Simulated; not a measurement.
# Tl2CdAgC6N6: from a guess to a relaxed structure

Where does this trial cell of Tl2CdAgC6N6 go when cell and atoms are let free?

Computed with an electronic-structure code (DFT PBE, scalar-relativistic, plane waves, PAW, unless a step's input says otherwise).

### Step 1. The system as given

Symmetry: Fm-3m, No. 225, cubic system. The conventional cell has a = 10.579 Å, b = 10.579 Å, c = 10.579 Å, α = 90.00°, β = 90.00°, γ = 90.00°. Tl (site symmetry -43m) is surrounded by 12 N at 3.78 Å and 12 C at 3.79 Å. Cd (site symmetry m-3m) is surrounded by 6 N at 2.10 Å. Ag (site symmetry m-3m) has 6 C at 2.02 Å in its first shell of neighbours. C (site symmetry 4mm) has 1 N at 1.17 Å and 1 Ag at 2.02 Å in its first shell of neighbours. N (site symmetry 4mm) has 1 C at 1.17 Å in its first shell of neighbours.

Structure file:

```cif
data_structure
_symmetry_space_group_name_H-M 'Fm-3m'
_symmetry_Int_Tables_number 225
_cell_length_a 10.5790
_cell_length_b 10.5790
_cell_length_c 10.5790
_cell_angle_alpha 90.000
_cell_angle_beta 90.000
_cell_angle_gamma 90.000
_cell_volume 1183.95
loop_
_atom_site_label
_atom_site_type_symbol
_atom_site_symmetry_multiplicity
_atom_site_Wyckoff_symbol
_atom_site_fract_x
_atom_site_fract_y
_atom_site_fract_z
_atom_site_occupancy
Tl1 Tl 8 c 0.25000 0.75000 0.75000 1
Cd1 Cd 4 b 0.50000 0.00000 0.00000 1
Ag1 Ag 4 a 0.00000 0.00000 0.00000 1
C1 C 24 e 0.19113 0.00000 0.00000 1
N1 N 24 e 0.30173 0.00000 0.00000 1
```

A structure generator made this guess: cyanide-bridged rock-salt net of two metals, 2 guest cations a cell (Fm-3m, No. 225). Its size is a rough estimate.

### Step 2. Probe: one point on a coarse mesh

Input file input.yaml:

```yaml
crystal:
  lattice:
    - [0.0, 5.2895, 5.2895]
    - [5.2895, 0.0, 5.2895]
    - [5.2895, 5.2895, 0.0]
  atoms:
    - { symbol: Tl, position: [0.25, 0.25, 0.25] }
    - { symbol: Tl, position: [0.75, 0.75, 0.75] }
    - { symbol: Cd, position: [0.5, 0.5, 0.5] }
    - { symbol: Ag, position: [0.0, 0.0, 0.0] }
    - { symbol: C, position: [0.80886662, 0.19113338, 0.19113338] }
    - { symbol: C, position: [0.19113338, 0.80886662, 0.19113338] }
    - { symbol: C, position: [0.19113338, 0.19113338, 0.80886662] }
    - { symbol: C, position: [0.19113338, 0.80886662, 0.80886662] }
    - { symbol: C, position: [0.80886662, 0.19113338, 0.80886662] }
    - { symbol: C, position: [0.80886662, 0.80886662, 0.19113338] }
    - { symbol: "N", position: [0.69827016, 0.30172984, 0.30172984] }
    - { symbol: "N", position: [0.30172984, 0.69827016, 0.30172984] }
    - { symbol: "N", position: [0.30172984, 0.30172984, 0.69827016] }
    - { symbol: "N", position: [0.30172984, 0.69827016, 0.69827016] }
    - { symbol: "N", position: [0.69827016, 0.30172984, 0.69827016] }
    - { symbol: "N", position: [0.69827016, 0.69827016, 0.30172984] }
basis:
  ecutwfc: 420
kpoints:
  mp_grid: { grid: [4, 4, 4] }
hamiltonian:
  xc: pbe
scf:
  occupations: { method: gaussian, width: 0.1 }
  lower_state_search: "off"
output:
  forces: true
  stress: true
  eigenvalues: true
```

Started as:

```console
dft run input.yaml --threads 1 --pin off --max-ram 2560MiB --backend cpu --events-out ev --progress --plain --runs-dir out
```

Standard output, cut to the lines that bear on the results:

```text
[...]
SCF converged after 11 iterations
Free energy (F): -42529.033099 eV
[...]
E sigma→0 (E₀):  -42529.010200 eV
Entropy (-TS):   -0.045798 eV (-2.862 meV/atom)
Fermi energy:    6.350822 eV
[...]
--- Forces (eV/Å), atoms counted from 1 ---
  atom   1  Tl    -0.00000000     0.00000000     0.00000000
  atom   2  Tl     0.00000000     0.00000000    -0.00000000
  atom   3  Cd     0.00000000    -0.00000000    -0.00000000
  atom   4  Ag     0.00000000    -0.00000000     0.00000000
  atom   5  C      3.21768549     0.00000000    -0.00000000
  atom   6  C     -0.00000000     3.21768549     0.00000000
  atom   7  C      0.00000000     0.00000000     3.21768549
  atom   8  C     -3.21768549    -0.00000000    -0.00000000
[...]
--- Stress (GPa, compression-positive) ---
       15.062443       0.000000       0.000000
       -0.000000      15.062443      -0.000000
        0.000000      -0.000000      15.062443
  P = ⅓ Tr σ = 15.0624 GPa (150.624 kbar)
--- Band table (eV; the first three rows and the last of 8) ---
[...]
```

Wall time 4.2 s (1 thread of AMD EPYC 9R45 (Zen 5), shared host); peak memory 0.69 GiB.

From the probe: pressure 15.1 GPa, largest force 3.22 eV/Å, gap on this mesh none (metal). A guess like this is first relaxed loosely on the coarse mesh.

### Step 3. Spin check on a coarse mesh

input.yaml: that of step 2 with these lines changed.

```diff
@@ -9,3 +9,3 @@
     - { symbol: Cd, position: [0.5, 0.5, 0.5] }
-    - { symbol: Ag, position: [0.0, 0.0, 0.0] }
+    - { symbol: Ag, position: [0.0, 0.0, 0.0], spin: 1.0 }
     - { symbol: C, position: [0.80886662, 0.19113338, 0.19113338] }
@@ -35 +35,4 @@
   eigenvalues: true
+  populations: true
+magnetization:
+  spin_polarized: true
```

Started as:

```console
dft run input.yaml --threads 1 --pin off --max-ram 2560MiB --backend cpu --events-out ev --progress --plain --runs-dir out
```

Standard output:

```text
[... 55 lines left out ...]
SCF 1 converged in 16 iterations: F = -42529.066311 eV  dr2 = 1.05e-8
SCF converged after 16 iterations
Magnetization: 0.9944 μB (59.9972 up, 59.0028 down)
Absolute magnetization: 1.3497 μB (∫|ρ↑−ρ↓|, with the PAW one-centre terms)
Spin contamination: 0.0385 ħ² per cell (⟨S²⟩ above its minimum at these occupations)
Per-site moments (μB) at R_I (Å): [(-0.023933382993552292, 1.559276608353947), (-0.023933382993552323, 1.559276608353947), (0.010204516630465376, 0.8652187593389998), (0.41759108055932304, 0.83407501114575), (0.03537594711007715, 0.48262497951525035), (0.03537594711007711, 0.48262497951525035), (0.03537594711007709, 0.48262497951525035), (0.03537594711007701, 0.4826249795152498), (0.03537594711007694, 0.4826249795152498), (0.03537594711007701, 0.4826249795152498), (0.003334250526900327, 0.48262497951525035), (0.0033342505269003185, 0.48262497951525035), (0.0033342505269003276, 0.48262497951525035), (0.0033342505269003436, 0.4826249795152498), (0.0033342505269002894, 0.4826249795152498), (0.0033342505269003332, 0.4826249795152498)]
Free energy (F): -42529.066311 eV
Harris-Foulkes:  -42529.066311 eV  (|F-HF|=1.75e-9)
Internal energy: -42529.043740 eV  (E = F + TS)
E sigma→0 (E₀):  -42529.055025 eV
Entropy (-TS):   -0.022571 eV (-1.411 meV/atom)
Fermi energy:    6.430894 eV
--- Per-component energies (eV) ---
  E_band       = -1341.794468
  E_kinetic    = 2997.112700
  E_local      = -14550.809492  (includes V_loc(G=0)·N_el)
  E_nonlocal   = 1210.678753
  E_hartree    = 6089.795732
  E_xc         = -1460.775330
  E_vxc        = -1538.797040  (∫ρ·V_xc dr)
  E_paw        = -29666.587144  (= ΣΔE_a)
  E_vpaw       = -1639.576775  (= ΣTr[D̂ρ^β])
  E_aug_tail   = 0.001041  (compensation charges beyond the density's cutoff)
  E_ewald      = -7148.459998
  E_smearing   = -0.022571  (= −TS)
  E_closure    = -0.000000  (closes the sum)
  Σ components = -42529.066311   (vs F -42529.066311, Δ=0.00e0)
--- Forces (eV/Å), atoms counted from 1 ---
  atom   1  Tl    -0.00000000    -0.00000000    -0.00000000
  atom   2  Tl     0.00000000     0.00000000     0.00000000
  atom   3  Cd     0.00000000    -0.00000000    -0.00000000
  atom   4  Ag    -0.00000000     0.00000000     0.00000000
  atom   5  C      3.24367433     0.00000000    -0.00000000
  atom   6  C     -0.00000000     3.24367433     0.00000000
  atom   7  C      0.00000000    -0.00000000     3.24367433
  atom   8  C     -3.24367433    -0.00000000    -0.00000000
  atom   9  C      0.00000000    -3.24367433     0.00000000
  atom  10  C      0.00000000    -0.00000000    -3.24367433
  atom  11  N     -2.40421240     0.00000000     0.00000000
  atom  12  N      0.00000000    -2.40421240     0.00000000
  atom  13  N      0.00000000    -0.00000000    -2.40421240
  atom  14  N      2.40421240     0.00000000    -0.00000000
  atom  15  N     -0.00000000     2.40421240     0.00000000
  atom  16  N     -0.00000000     0.00000000     2.40421240
  max |Σ_I F_I| component: 2.22e-15 eV/Å
--- Stress (GPa, compression-positive) ---
       15.068243       0.000000       0.000000
        0.000000      15.068243       0.000000
        0.000000      -0.000000      15.068243
  P = ⅓ Tr σ = 15.0682 GPa (150.682 kbar)
--- Band table (eV; the first three rows and the last of 16) ---
  k-point 0 ↑: bands = ["-95.7553", "-88.2892", "-56.8911", "-56.8911", "-56.8911", "-51.7699", "-51.7699", "-51.7699", "-13.3037", "-13.0566", "-13.0566", "-13.0566", "-13.0157", "-13.0157", "-6.9775", "-6.9775", "-6.9708", "-6.9708", "-6.9708", "-6.9699", "-6.9699", "-6.9699", "-6.9672", "-6.9672", "-4.8615", "-4.4492", "-4.4492", "-3.2707", "-3.2707", "-2.6495", "-2.5635", "-2.5635", "-2.5635", "-2.4129", "-2.4129", "-2.4129", "-1.2565", "-1.2565", "-1.2565", "-0.7284", "-0.6527", "0.1855", "0.1855", "0.1855", "0.8515", "0.8515", "0.8515", "0.8780", "0.8780", "0.8780", "1.0023", "1.0023", "1.0023", "1.3860", "1.3860", "1.3860", "2.5372", "2.5372", "6.2468", "6.2468", "7.3799", "7.3799", "7.3799", "7.9850", "7.9850", "7.9850", "8.4117", "8.4117", "8.4117", "8.6065", "8.6065", "8.6065", "9.3294", "9.3294", "9.3294", "10.9422"]
  k-point 1 ↑: bands = ["-95.7553", "-88.2892", "-56.8911", "-56.8911", "-56.8911", "-51.7699", "-51.7699", "-51.7699", "-13.2747", "-13.0881", "-13.0507", "-13.0507", "-13.0217", "-13.0217", "-6.9766", "-6.9766", "-6.9723", "-6.9718", "-6.9718", "-6.9710", "-6.9709", "-6.9709", "-6.9690", "-6.9690", "-4.6821", "-4.3894", "-4.3894", "-3.5622", "-3.5622", "-3.4244", "-2.4125", "-2.3854", "-2.3854", "-2.1028", "-2.1028", "-1.9152", "-1.3552", "-1.2905", "-1.2905", "-0.7471", "-0.6110", "-0.2778", "-0.2778", "0.0280", "0.8063", "0.8063", "0.8904", "0.8904", "0.9226", "1.0686", "1.0852", "1.0852", "1.2300", "1.2995", "1.3631", "1.3631", "2.8708", "2.8708", "6.1249", "6.1249", "7.1628", "7.3784", "7.3784", "7.3990", "7.7803", "7.7803", "8.3872", "8.5136", "8.5136", "8.5739", "8.7342", "8.7342", "9.2983", "9.2983", "9.5144", "10.5988"]
  k-point 2 ↑: bands = ["-95.7553", "-88.2892", "-56.8911", "-56.8911", "-56.8910", "-51.7699", "-51.7699", "-51.7699", "-13.2292", "-13.1361", "-13.0362", "-13.0362", "-13.0362", "-13.0362", "-6.9741", "-6.9741", "-6.9741", "-6.9741", "-6.9736", "-6.9723", "-6.9717", "-6.9717", "-6.9712", "-6.9712", "-4.3026", "-4.3026", "-4.2724", "-4.0589", "-3.7858", "-3.7858", "-2.4065", "-2.3538", "-2.3538", "-1.7447", "-1.5370", "-1.5370", "-1.2662", "-1.2662", "-1.2185", "-0.9615", "-0.9615", "-0.9585", "-0.5220", "-0.0618", "0.7729", "0.7729", "1.0225", "1.0225", "1.0954", "1.1120", "1.1465", "1.1465", "1.2266", "1.2266", "1.2904", "1.3872", "3.1827", "3.1827", "5.9904", "5.9904", "6.9143", "6.9539", "7.4613", "7.4613", "7.5184", "7.5184", "8.3405", "8.5604", "8.6560", "8.6560", "8.7576", "8.7576", "9.4691", "9.4691", "9.7890", "10.1165"]
  k-point 7 ↓: bands = ["-95.7453", "-87.8706", "-56.8813", "-56.8813", "-56.8813", "-51.3585", "-51.3585", "-51.3585", "-13.1737", "-13.0750", "-13.0150", "-13.0150", "-12.9833", "-12.9827", "-6.9837", "-6.9837", "-6.9799", "-6.9799", "-6.9799", "-6.9786", "-6.9774", "-6.9773", "-6.9756", "-6.9756", "-4.6411", "-4.3206", "-4.1300", "-3.6633", "-3.0185", "-2.7379", "-2.4106", "-2.4106", "-2.3305", "-2.3217", "-2.3217", "-1.4522", "-1.4522", "-1.2934", "-1.1291", "-0.8656", "-0.8656", "-0.7030", "0.1233", "0.1233", "0.8192", "0.9050", "0.9050", "1.0511", "1.1211", "1.1211", "1.1235", "1.4511", "1.4511", "1.5053", "1.7017", "1.7017", "2.8205", "3.0159", "6.2348", "6.4223", "6.8595", "6.9529", "7.2756", "7.2756", "7.5113", "7.6211", "8.4125", "8.4125", "9.0297", "9.0572", "9.0738", "9.0738", "9.2837", "9.3557", "9.3557", "10.1035"]
--- Löwdin populations: 16 sites ---
  site symbol       q [e]    m [muB]
     0     Tl     12.4770    -0.0494
     1     Tl     12.4770    -0.0494
     2     Cd     18.4300     0.0088
     3     Ag     17.7433     0.3312
     4      C      4.1767     0.1295
     5      C      4.1767     0.1295
     6      C      4.1767     0.1295
     7      C      4.1767     0.1295
     8      C      4.1767     0.1295
     9      C      4.1767     0.1295
    10      N      5.3462    -0.0120
    11      N      5.3462    -0.0120
    12      N      5.3462    -0.0120
    13      N      5.3462    -0.0120
    14      N      5.3462    -0.0120
    15      N      5.3462    -0.0120
  spilling = 0.006181 (of n_electrons = 119.000000)
```

Run time: 12 s. Hardware: 1 thread of AMD EPYC 9R45 (Zen 5), shared host; peak memory 0.88 GiB.

By site:

```tsv
atom	moment in the atom's sphere (μB)	Löwdin electrons
Tl1	-0.02	12.48
Tl2	-0.02	12.48
Cd3	0.01	18.43
Ag4	0.42	17.74
C5	0.04	4.18
C6	0.04	4.18
C7	0.04	4.18
C8	0.04	4.18
C9	0.04	4.18
C10	0.04	4.18
N11	0.00	5.35
N12	0.00	5.35
N13	0.00	5.35
N14	0.00	5.35
N15	0.00	5.35
N16	0.00	5.35
```

The Löwdin counts miss 0.74 of the 119 electrons, which the atomic orbitals do not span, so they are no charges.

The same cell is solved with trial moments on Ag. The largest site moment that stays is 0.42 μB and the cell's total 0.99 μB. The workflow keeps spin only above 0.25 μB on a site, so spin is kept from here on.

(Continued in part 2 of 3.)
